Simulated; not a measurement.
# BeN2: the cost of one run

Program: an electronic-structure code. Level of theory: DFT PBE, scalar-relativistic, plane waves, PAW. These are calculated values, not measurements.

4 further runs of the same task are left out: 2 for a broken database entry, 2 set aside as unsound or not needed.

### 1 Starting point

The structure is tetragonal, space group I4/mmm (No. 139). Conventional cell: a = 3.844 Å, b = 3.844 Å, c = 6.289 Å, α = 90.00°, β = 90.00°, γ = 90.00°. Sr (site symmetry 4/mmm) has 10 N at 2.52 to 2.79 Å as nearest neighbours. N (site symmetry 4mm) has 1 N at 1.25 Å as nearest neighbours.

As a file:

```
CELL_PARAMETERS angstrom
-1.92200 1.92200 3.14457
1.92200 -1.92200 3.14457
1.92200 1.92200 -3.14457
ATOMIC_POSITIONS crystal
Sr 0.00000 0.00000 0.00000
N 0.40063 0.40063 0.00000
N 0.59937 0.59937 0.00000
```

It is the result of an earlier relaxation at this level (volume 15.49 Å³/atom; gap on the mesh: none (metal)).

### 2 Swap Sr → Be

BeN2 starts from the relaxed positions of SrN2, with all lengths scaled by 0.803, a guess from tabulated radii.

### 3 Probe: one point at the start (BeN2)

File input.yaml:

```yaml
crystal:
  lattice:
    - [-1.5426632153, 1.5426632153, 2.5239416296]
    - [1.5426632153, -1.5426632153, 2.5239416296]
    - [1.5426632153, 1.5426632153, -2.5239416296]
  atoms:
    - { symbol: Be, position: [0.0, 0.0, 0.0] }
    - { symbol: "N", position: [0.4006304862, 0.4006304862, 0.0] }
    - { symbol: "N", position: [0.5993695138, 0.5993695138, 0.0] }
basis:
  ecutwfc: 420
kpoints:
  mp_grid: { grid: [8, 8, 8] }
hamiltonian:
  xc: pbe
scf:
  occupations: { method: gaussian, width: 0.1 }
output:
  forces: true
  stress: true
  eigenvalues: true
```

Q: Estimate wall time and peak memory on 1 thread of an x86-64 CPU, shared host.

About 1.3 s, with a peak of 0.33 GiB.
